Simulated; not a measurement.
# In3O2: a trial structure relaxed, part 2 of 3

Aim: relax In3O2 from this start, anti-corundum type (R-3c, No. 167), and see where it ends.

DFT PBE, scalar-relativistic, plane waves, PAW.

### Step 4. Rough relaxation on the coarse mesh (candidate A)

File input.yaml:

```yaml
crystal:
  lattice:
    - [2.7689705991, 1.5986659208, 7.00171106]
    - [-2.7689705991, 1.5986659208, 7.00171106]
    - [0.0, -3.1973318415, 7.00171106]
  atoms:
    - { symbol: In, position: [0.5810321396, 0.9189678604, 0.25] }
    - { symbol: In, position: [0.25, 0.5810321396, 0.9189678604] }
    - { symbol: In, position: [0.9189678604, 0.25, 0.5810321396] }
    - { symbol: In, position: [0.4189678604, 0.0810321396, 0.75] }
    - { symbol: In, position: [0.75, 0.4189678604, 0.0810321396] }
    - { symbol: In, position: [0.0810321396, 0.75, 0.4189678604] }
    - { symbol: O, position: [0.3139168892, 0.3139168892, 0.3139168892] }
    - { symbol: O, position: [0.1860831108, 0.1860831108, 0.1860831108] }
    - { symbol: O, position: [0.6860831108, 0.6860831108, 0.6860831108] }
    - { symbol: O, position: [0.8139168892, 0.8139168892, 0.8139168892] }
basis:
  ecutwfc: 420
kpoints:
  mp_grid: { grid: [6, 6, 6] }
hamiltonian:
  xc: pbe
scf:
  occupations: { method: gaussian, width: 0.1 }
  lower_state_search: "off"
output:
  forces: true
  stress: true
  eigenvalues: true
relax:
  adjacent_minimum: "off"
  f_tol: 0.04
  max_steps: 70
  cell: { stress_tol: 0.4 }
```

Started as:

```
dft run input.yaml --threads 1 --pin off --max-ram 2560MiB --backend cpu --events-out ev --progress --plain --runs-dir out
```

Log:

```text
Warning: RAYON_NUM_THREADS=1 ignored (pool sized by the plan → 1); use --threads N
Engine: dft, x86_64-unknown-linux-gnu
Pseudopotentials: kind: paw
Pseudopotential: In, paw, valence charge 13, recommended cutoff 420 eV (normal), In.paw
Pseudopotential: O, paw, valence charge 6, recommended cutoff 420 eV (normal), O.paw
Functional definition: PBE
  parameter kappa = 0.804
  parameter beta = 0.06672455060314922
  exchange = pbe_x(kappa = kappa, mu = beta*pi^2/3)
  correlation = pbe_c(beta = beta)
Crystal: 10 atoms, lattice volume = 185.965 Å³
Basis set: ecut = 420 eV, 3629 PW (Γ), exchange–correlation on 108×108×108 points (8 copies of the dense FFT grid, shifted against one another)
Bands: 62, of which v1, the nominal top of the filled ones, is band 51 counted from 1 (50 counted from 0)
Symmetry: 12 space group operations
Space group: R-3c (ITA 167), of the structure as read, at distance tolerance 5.7e-5 Å
k-points: 32 of 216
Non-local potential: In, projectors of the file, l = 0: 2, l = 1: 2, l = 2: 2, l = 3: 2
Non-local potential: O, projectors of the file, l = 0: 2, l = 1: 2, l = 2: 1
PAW form: soft (Blöchl's): semilocal exchange-correlation on the pseudo side does not see the compensation charge
PAW one-centre angular grid: In, 590 points (default); XC on 64 Gauss nodes
PAW one-centre angular grid: O, 110 points (default); XC on 64 Gauss nodes
Initial density: superposition of atomic densities (neutral atoms: chi_scale 0, normalization atom), corrected by the library's trained network
Initial wavefunctions: pseudopotential atomic-orbital guess
Functional: x = pbe(κ = 0.804, μ = 0.2195149727645171), c = pbe(β = 0.06672455060314922)
SCF iter   1: F=—  HF=-35853.163254 eV  |F-HF|=—  |Δ(HF+E_count)|=         —  Δρ=2.89e-3  dr2=1.93e-2  ethr=1.77e-3  ⟨swp⟩=6.0  Hψ=7234  notcnv=0  defer=19
preconditioner: auto → Kerker (q_TF=auto, 2.468 Å⁻¹)  [metal: Δε(μ)=0.008 eV  Ē_g=14.461 eV  σ=0.100 eV  W_gap=0.04  n_scr=46 (ndim 8)  ℏωp=27.5 eV  f_vac=0.000  D(μ)=6.34/eV (n_scr^D=52)]
SCF iter   2: F=—  HF=-35853.161544 eV  |F-HF|=—  |Δ(HF+E_count)|=   1.71e-3  Δρ=1.65e-3  dr2=7.48e-3  ethr=1.90e-5  ⟨swp⟩=2.7  Hψ=3892  notcnv=0  defer=23
SCF iter   3: F=—  HF=-35853.160556 eV  |F-HF|=—  |Δ(HF+E_count)|=   9.88e-4  Δρ=3.98e-4  dr2=5.40e-4  ethr=7.33e-6  ⟨swp⟩=3.0  Hψ=3566  notcnv=0  defer=23
SCF iter   4: F=—  HF=-35853.160502 eV  |F-HF|=—  |Δ(HF+E_count)|=   5.44e-5  Δρ=1.16e-4  dr2=4.15e-5  ethr=5.30e-7  ⟨swp⟩=2.6  Hψ=3058  notcnv=0  defer=23
SCF iter   5: F=—  HF=-35853.160658 eV  |F-HF|=—  |Δ(HF+E_count)|=   1.56e-4  Δρ=4.03e-5  dr2=6.07e-6  ethr=4.07e-8  ⟨swp⟩=2.0  Hψ=2407  notcnv=0  defer=23
SCF iter   6: F=—  HF=-35853.160658 eV  |F-HF|=—  |Δ(HF+E_count)|=   5.08e-7  Δρ=1.62e-5  dr2=1.17e-6  ethr=5.95e-9  ⟨swp⟩=2.0  Hψ=2407  notcnv=0  defer=23
SCF iter   7: F=-35853.160658 eV  HF=-35853.160658 eV  |F-HF|=1.34e-8  |Δ(HF+E_count)|=   4.86e-8  Δρ=5.39e-6  dr2=9.77e-8  ethr=9.80e-11  ⟨swp⟩=8.2  Hψ=9216  notcnv=0
SCF 1 converged in 7 iterations: F = -35853.160658 eV  dr2 = 9.77e-8
relax step   1: F+E_penalty+E_count = -35853.16065818 eV  Δ(F+E_penalty+E_count) = +0.000e0 eV  max|allowed force component| = 6.768e-2 eV/Å  Δτ_max = 0.0000 Å  P = +0.075 GPa  Ω = 185.965 Å³  (7 SCF iters, dr2 threshold 1.00e-7 eV, accepted)
Crystal: 10 atoms, lattice volume = 183.157 Å³
Basis set: ecut = 420 eV, 3551 PW (Γ), exchange–correlation on 108×108×108 points (8 copies of the dense FFT grid, shifted against one another)
Initial density: handed on by an earlier stage of this run
Initial wavefunctions: those handed on with the density
iter 1 solved again at ethr=3.10e-5 eV; its pass at ethr=3.10e-3 eV (dr2=3.16e-2 eV) is discarded
SCF iter   1: F=—  HF=-35853.144419 eV  |F-HF|=—  |Δ(HF+E_count)|=         —  Δρ=5.02e-3  dr2=3.20e-2  ethr=3.10e-5  ⟨swp⟩=2.2  Hψ=10142  notcnv=0
preconditioner: auto → Kerker (q_TF=auto, 2.475 Å⁻¹)  [metal: Δε(μ)=0.016 eV  Ē_g=14.479 eV  σ=0.100 eV  W_gap=0.09  n_scr=52 (ndim 8)  ℏωp=27.7 eV  f_vac=0.000  D(μ)=6.17/eV (n_scr^D=40)]
SCF iter   2: F=—  HF=-35853.138288 eV  |F-HF|=—  |Δ(HF+E_count)|=   6.13e-3  Δρ=2.60e-3  dr2=1.01e-2  ethr=3.10e-5  ⟨swp⟩=2.0  Hψ=3476  notcnv=0
SCF iter   3: F=—  HF=-35853.136787 eV  |F-HF|=—  |Δ(HF+E_count)|=   1.50e-3  Δρ=5.36e-4  dr2=8.87e-4  ethr=9.94e-6  ⟨swp⟩=2.9  Hψ=3622  notcnv=0
SCF iter   4: F=—  HF=-35853.136871 eV  |F-HF|=—  |Δ(HF+E_count)|=   8.39e-5  Δρ=1.51e-4  dr2=9.08e-5  ethr=8.70e-7  ⟨swp⟩=2.4  Hψ=2744  notcnv=0
SCF iter   5: F=—  HF=-35853.136871 eV  |F-HF|=—  |Δ(HF+E_count)|=   7.04e-7  Δρ=5.94e-5  dr2=1.21e-5  ethr=8.90e-8  ⟨swp⟩=2.0  Hψ=2523  notcnv=0
SCF iter   6: F=-35853.136873 eV  HF=-35853.136873 eV  |F-HF|=3.59e-8  |Δ(HF+E_count)|=   1.67e-6  Δρ=1.71e-5  dr2=9.72e-7  ethr=9.80e-10  ⟨swp⟩=4.7  Hψ=8901  notcnv=0
SCF 2 converged in 6 iterations: F = -35853.136873 eV  dr2 = 9.72e-7
relax step   2: F+E_penalty+E_count = -35853.13687299 eV  Δ(F+E_penalty+E_count) = +2.379e-2 eV  max|allowed force component| = 2.865e-1 eV/Å  Δτ_max = 0.0392 Å  P = +0.474 GPa  Ω = 183.157 Å³  energy of the carried Pulay correction = +5.752e-3 eV  (6 SCF iters, dr2 threshold 1.00e-6 eV, rejected (line search))
Crystal: 10 atoms, lattice volume = 186.094 Å³
Basis set: ecut = 420 eV, 3611 PW (Γ), exchange–correlation on 108×108×108 points (8 copies of the dense FFT grid, shifted against one another)
iter 1 solved again at ethr=1.78e-5 eV; its pass at ethr=3.10e-3 eV (dr2=1.82e-2 eV) is discarded
SCF iter   1: F=—  HF=-35853.176839 eV  |F-HF|=—  |Δ(HF+E_count)|=         —  Δρ=3.60e-3  dr2=1.85e-2  ethr=1.78e-5  ⟨swp⟩=2.1  Hψ=10201  notcnv=0
preconditioner: auto → Kerker (q_TF=auto, 2.468 Å⁻¹)  [metal: Δε(μ)=0.009 eV  Ē_g=14.464 eV  σ=0.100 eV  W_gap=0.05  n_scr=52 (ndim 8)  ℏωp=27.5 eV  f_vac=0.000  D(μ)=6.48/eV (n_scr^D=52)]
SCF iter   2: F=—  HF=-35853.173011 eV  |F-HF|=—  |Δ(HF+E_count)|=   3.83e-3  Δρ=1.84e-3  dr2=5.61e-3  ethr=1.78e-5  ⟨swp⟩=2.0  Hψ=3480  notcnv=0
SCF iter   3: F=—  HF=-35853.172100 eV  |F-HF|=—  |Δ(HF+E_count)|=   9.10e-4  Δρ=3.90e-4  dr2=4.51e-4  ethr=5.50e-6  ⟨swp⟩=2.2  Hψ=3460  notcnv=0
SCF iter   4: F=—  HF=-35853.172059 eV  |F-HF|=—  |Δ(HF+E_count)|=   4.16e-5  Δρ=1.04e-4  dr2=3.84e-5  ethr=4.42e-7  ⟨swp⟩=2.6  Hψ=3335  notcnv=0
SCF iter   5: F=—  HF=-35853.172056 eV  |F-HF|=—  |Δ(HF+E_count)|=   2.58e-6  Δρ=3.75e-5  dr2=4.50e-6  ethr=3.77e-8  ⟨swp⟩=2.0  Hψ=2526  notcnv=0
SCF iter   6: F=—  HF=-35853.172203 eV  |F-HF|=—  |Δ(HF+E_count)|=   1.47e-4  Δρ=1.15e-5  dr2=4.68e-7  ethr=4.41e-9  ⟨swp⟩=2.0  Hψ=2531  notcnv=0
SCF iter   7: F=—  HF=-35853.172203 eV  |F-HF|=—  |Δ(HF+E_count)|=   6.12e-8  Δρ=4.32e-6  dr2=7.46e-8  ethr=4.59e-10  ⟨swp⟩=3.0  Hψ=3586  notcnv=0
SCF iter   8: F=—  HF=-35853.172203 eV  |F-HF|=—  |Δ(HF+E_count)|=   1.89e-9  Δρ=1.59e-6  dr2=7.00e-9  ethr=7.32e-11  ⟨swp⟩=2.0  Hψ=2532  notcnv=0
SCF iter   9: F=-35853.172203 eV  HF=-35853.172203 eV  |F-HF|=0.00e0  |Δ(HF+E_count)|=  1.96e-10  Δρ=4.63e-7  dr2=7.70e-10  ethr=6.27e-12  ⟨swp⟩=4.3  Hψ=5990  notcnv=0
SCF 3 converged in 9 iterations: F = -35853.172203 eV  dr2 = 7.70e-10
relax step   3: F+E_penalty+E_count = -35853.17220331 eV  Δ(F+E_penalty+E_count) = -1.155e-2 eV  max|allowed force component| = 2.428e-2 eV/Å  Δτ_max = 0.0109 Å  P = -0.063 GPa  Ω = 186.094 Å³  energy of the carried Pulay correction = -2.610e-4 eV  (9 SCF iters, accepted)
Initial wavefunctions: pseudopotential atomic-orbital guess (no wavefunctions were taken with the density)
iter 1 solved again at ethr=3.08e-8 eV; its pass at ethr=3.10e-3 eV (dr2=3.14e-5 eV) is discarded
SCF iter   1: F=—  HF=-35853.173095 eV  |F-HF|=—  |Δ(HF+E_count)|=         —  Δρ=6.68e-5  dr2=8.98e-7  ethr=3.08e-8  ⟨swp⟩=4.0  Hψ=13005  notcnv=0
preconditioner: auto → Kerker (q_TF=auto, 2.468 Å⁻¹)  [metal: Δε(μ)=0.011 eV  Ē_g=14.451 eV  σ=0.100 eV  W_gap=0.06  n_scr=52 (ndim 8)  ℏωp=27.5 eV  f_vac=0.000  D(μ)=6.38/eV (n_scr^D=52)]
SCF iter   2: F=—  HF=-35853.173259 eV  |F-HF|=—  |Δ(HF+E_count)|=   1.64e-4  Δρ=3.48e-5  dr2=2.36e-7  ethr=8.80e-10  ⟨swp⟩=2.0  Hψ=3560  notcnv=0
iter 3 did not close the SCF: its close was put off for the readings that it lacked (scf_convergence_deferred on its scf_iter line)
SCF iter   3: F=-35853.173263 eV  HF=-35853.173263 eV  |F-HF|=2.07e-9  |Δ(HF+E_count)|=   4.18e-6  Δρ=1.24e-6  dr2=9.61e-10  ethr=2.32e-10  ⟨swp⟩=2.0  Hψ=3620  notcnv=0
iter 4 did not close the SCF: its close was put off for the readings that it lacked (scf_convergence_deferred on its scf_iter line)
SCF iter   4: F=-35853.173263 eV  HF=-35853.173263 eV  |F-HF|=4.37e-11  |Δ(HF+E_count)|=   2.23e-9  Δρ=2.73e-7  dr2=1.37e-10  ethr=1.00e-12  ⟨swp⟩=2.0  Hψ=3622  notcnv=0
iter 5 did not close the SCF: its close was put off for the readings that it lacked (scf_convergence_deferred on its scf_iter line)
SCF iter   5: F=-35853.173263 eV  HF=-35853.173263 eV  |F-HF|=0.00e0  |Δ(HF+E_count)|=  1.46e-11  Δρ=5.96e-8  dr2=1.42e-11  ethr=1.00e-12  ⟨swp⟩=1.0  Hψ=1984  notcnv=0
iter 6 did not close the SCF: its close was put off for the readings that it lacked (scf_convergence_deferred on its scf_iter line)
SCF iter   6: F=-35853.173263 eV  HF=-35853.173263 eV  |F-HF|=2.18e-11  |Δ(HF+E_count)|=  7.28e-12  Δρ=1.76e-8  dr2=1.07e-12  ethr=1.00e-12  ⟨swp⟩=1.0  Hψ=1984  notcnv=0
SCF iter   7: F=-35853.173263 eV  HF=-35853.173263 eV  |F-HF|=7.28e-12  |Δ(HF+E_count)|=    0.00e0  Δρ=7.89e-9  dr2=2.20e-13  ethr=1.00e-12  ⟨swp⟩=1.0  Hψ=4096  notcnv=0
SCF 4 converged in 7 iterations: F = -35853.173263 eV  dr2 = 2.20e-13
relax step   4: F+E_penalty+E_count = -35853.17326277 eV  Δ(F+E_penalty+E_count) = -1.059e-3 eV  max|allowed force component| = 2.424e-2 eV/Å  Δτ_max = 0.0000 Å  P = -0.058 GPa  Ω = 186.094 Å³  stress off target by 2.17e-1 GPa  SCF on the basis re-selected at this cell (its energy is not comparable with the rows above)  (7 SCF iters)
basis re-selected at this cell: Δ(F+E_penalty+E_count) = -1.059e-3 eV, ΔP = +0.006 GPa vs the last step (what re-selecting the basis moved, of the pressure what is left beyond the Pulay correction that the steps carried, after the strain that the cell walked since its last selection, with what the two solves' SCF thresholds leave and, on support functions, any second-order correction that the steps lacked; it is no measure of the basis error at this ecutwfc). This SCF's stress stands 2.17e-1 GPa from its target on what of the cell is left free (relax.cell.stress_tol is 4.00e-1 GPa) and its largest allowed force component is 2.42e-2 eV/Å (relax.f_tol is 4.00e-2 eV/Å): within both
SCF converged after 7 iterations
Free energy (F): -35853.173263 eV
Harris-Foulkes:  -35853.173263 eV  (|F-HF|=7.28e-12)
Internal energy: -35853.141350 eV  (E = F + TS)
E sigma→0 (E₀):  -35853.157307 eV
Entropy (-TS):   -0.031912 eV (-3.191 meV/atom)
Fermi energy:    9.286603 eV
--- Per-component energies (eV) ---
  E_band       = -163.248785
  E_kinetic    = 2144.908100
  E_local      = -8042.132506  (includes V_loc(G=0)·N_el)
  E_nonlocal   = 2397.523216
  E_hartree    = 3129.899655
  E_xc         = -1585.181424
  E_vxc        = -969.492472  (∫ρ·V_xc dr)
  E_paw        = -25555.930407  (= ΣΔE_a)
  E_vpaw       = -1953.864016  (= ΣTr[D̂ρ^β])
  E_aug_tail   = 0.009566  (compensation charges beyond the density's cutoff)
  E_ewald      = -8342.237551
  E_smearing   = -0.031912  (= −TS)
  E_closure    = 0.000000  (closes the sum)
  Σ components = -35853.173263   (vs F -35853.173263, Δ=0.00e0)
--- Forces (eV/Å), atoms counted from 1 ---
  atom   1  In    -0.02424378    -0.00000000     0.00000000
  atom   2  In     0.01212189    -0.02099573     0.00000000
  atom   3  In     0.01212189     0.02099573    -0.00000000
  atom   4  In     0.02424378     0.00000000    -0.00000000
  atom   5  In    -0.01212189     0.02099573    -0.00000000
  atom   6  In    -0.01212189    -0.02099573     0.00000000
  atom   7  O     -0.00000000    -0.00000000    -0.02087687
  atom   8  O     -0.00000000     0.00000000     0.02087687
  atom   9  O     -0.00000000     0.00000000     0.02087687
  atom  10  O      0.00000000    -0.00000000    -0.02087687
  max |Σ_I F_I| component: 1.39e-17 eV/Å
--- Stress (GPa, compression-positive) ---
       -0.194968       0.000000      -0.000000
        0.000000      -0.194968       0.000000
       -0.000000       0.000000       0.216733
  P = ⅓ Tr σ = -0.0577 GPa (-0.577 kbar)
--- Band table (eV; the first three rows and the last of 32) ---
  k-point 0: bands = ["-9.0138", "-8.7138", "-8.4524", "-8.3462", "-5.1434", "-5.1142", "-5.0680", "-5.0680", "-5.0645", "-5.0645", "-4.9899", "-4.9899", "-4.9867", "-4.9867", "-4.9789", "-4.9533", "-4.8943", "-4.8943", "-4.8859", "-4.8859", "-4.8761", "-4.8754", "-4.7908", "-4.7908", "-4.7683", "-4.7683", "-4.7613", "-4.7613", "-4.7498", "-4.7498", "-4.7347", "-4.5410", "-4.5307", "-4.2142", "2.0541", "2.9619", "4.1549", "4.1549", "5.1520", "5.1589", "5.1589", "5.7111", "5.7111", "6.3202", "6.3202", "6.4764", "6.9178", "7.5961", "8.3194", "9.0952", "9.0952", "9.8197", "9.8197", "10.8890", "11.6338", "11.9092", "11.9092", "12.9723", "12.9723", "14.3249", "14.3249", "15.2541"]
  k-point 1: bands = ["-8.9893", "-8.7298", "-8.4484", "-8.3572", "-5.1207", "-5.0944", "-5.0737", "-5.0736", "-5.0423", "-5.0418", "-5.0247", "-5.0233", "-5.0129", "-5.0105", "-4.9627", "-4.9607", "-4.9522", "-4.9297", "-4.9127", "-4.8903", "-4.8283", "-4.8160", "-4.8106", "-4.8082", "-4.7805", "-4.7716", "-4.7530", "-4.7516", "-4.7439", "-4.7355", "-4.6615", "-4.5417", "-4.4890", "-4.2326", "2.1512", "2.8292", "4.0500", "4.1041", "4.7757", "4.8115", "5.4790", "5.9265", "5.9938", "6.1470", "6.4262", "6.5543", "6.6394", "7.5695", "8.4160", "8.8112", "9.1829", "9.4707", "9.8568", "11.3583", "12.0073", "12.3678", "12.4589", "12.6698", "13.1908", "13.8721", "14.4335", "15.4597"]
  k-point 2: bands = ["-8.9256", "-8.7763", "-8.4358", "-8.3839", "-5.1651", "-5.1630", "-5.0984", "-5.0893", "-5.0570", "-5.0558", "-5.0431", "-5.0347", "-4.9821", "-4.9582", "-4.9297", "-4.9260", "-4.9084", "-4.9048", "-4.8859", "-4.8739", "-4.8575", "-4.8556", "-4.8551", "-4.8378", "-4.7996", "-4.7882", "-4.7294", "-4.7284", "-4.6794", "-4.6762", "-4.6278", "-4.5742", "-4.4198", "-4.2840", "2.3922", "2.6429", "3.7787", "4.0463", "4.2978", "4.3897", "5.5270", "6.0715", "6.1153", "6.3896", "6.3962", "6.5985", "6.8774", "7.5634", "8.0695", "8.2523", "9.3634", "9.8029", "10.2398", "10.7419", "12.0409", "12.9837", "13.1453", "13.6846", "14.1827", "14.6510", "14.6853", "15.6026"]
  k-point 31: bands = ["-8.8770", "-8.8770", "-8.3900", "-8.3900", "-5.1279", "-5.1279", "-5.0645", "-5.0645", "-5.0645", "-5.0645", "-4.9839", "-4.9839", "-4.9839", "-4.9839", "-4.9548", "-4.9548", "-4.8936", "-4.8936", "-4.8936", "-4.8936", "-4.8786", "-4.8786", "-4.7815", "-4.7815", "-4.7815", "-4.7815", "-4.7566", "-4.7566", "-4.7566", "-4.7566", "-4.6972", "-4.6972", "-4.3192", "-4.3192", "2.5081", "2.5081", "4.4447", "4.4447", "4.4447", "4.4447", "5.3888", "5.3888", "6.3739", "6.3739", "6.3739", "6.3739", "7.6131", "7.6131", "9.1708", "9.1708", "9.1708", "9.1708", "9.7990", "9.7990", "12.2841", "12.2841", "12.4046", "12.4046", "12.4046", "12.4046", "15.5075", "15.5075"]
--- Relaxed structure (3 steps of the walk, 2 accepted, 1 SCFs on fresh bases) ---
  F+E_penalty+E_count = -35853.17326277 eV   max|allowed force component| = 2.424e-2 eV/Å   (the final SCF, on the basis selected at the relaxed cell)
  cell:  # Å, volume = 186.0935 Å³
    - [2.754987248811016, 1.5905926297318747, 7.0778521562351004]
    - [-2.754987248811016, 1.5905926297318747, 7.0778521562351004]
    - [0.0, -3.1811852594132053, 7.077852156246459]
  atoms:
    - { symbol: In, position: [0.5825276386703347, 0.9174723613296654, 0.24999999999999983] }
    - { symbol: In, position: [0.2500000000000001, 0.5825276386703349, 0.9174723613296654] }
    - { symbol: In, position: [0.9174723613296656, 0.25000000000000006, 0.5825276386703347] }
    - { symbol: In, position: [0.41747236132966525, 0.08252763867033464, 0.75] }
    - { symbol: In, position: [0.7500000000000002, 0.4174723613296655, 0.08252763867033469] }
    - { symbol: In, position: [0.08252763867033469, 0.75, 0.4174723613296653] }
    - { symbol: O, position: [0.3133982826177453, 0.3133982826177453, 0.3133982826177452] }
    - { symbol: O, position: [0.18660171738225484, 0.18660171738225484, 0.18660171738225484] }
    - { symbol: O, position: [0.6866017173822548, 0.6866017173822548, 0.6866017173822548] }
    - { symbol: O, position: [0.8133982826177454, 0.8133982826177454, 0.8133982826177453] }
```

Run time: 99 s. Hardware: 1 thread of Intel Xeon Platinum 8375C at 2.90GHz (Ice Lake), shared host; peak memory 0.71 GiB.

Relaxation path:

```csv
step,energy from step 1 (eV/cell),largest force component (eV/Å),pressure (GPa),volume (Å³)
1,0.0000,0.0677,0.08,185.97
2,0.0238,0.2865,0.47,183.16
3,-0.0115,0.0243,-0.06,186.09
4,-0.0126,0.0242,-0.06,186.09
```

Step 1 is the start. Step 4 repeats the geometry before it on a plane-wave basis chosen anew for that cell, so its energy need not be comparable with the rows above. Step 2 was tried and not accepted.

Lengths and angles in the start's conventional setting:

|  | before | after | change |
| --- | --- | --- | --- |
| a (Å) | 5.538 | 5.510 | -0.5 % |
| b (Å) | 5.538 | 5.510 | -0.5 % |
| c (Å) | 21.005 | 21.234 | +1.1 % |
| volume (Å³/atom) | 18.60 | 18.61 | +0.1 % |
| shortest distance (Å) | 2.272 | 2.274 | +0.1 % |
| space group (0.01 Å) | R-3c | R-3c | same |

Forces and stress were held to the start's 12 operations: a distortion of lower symmetry was not tested.

[end of part 2 of 3]
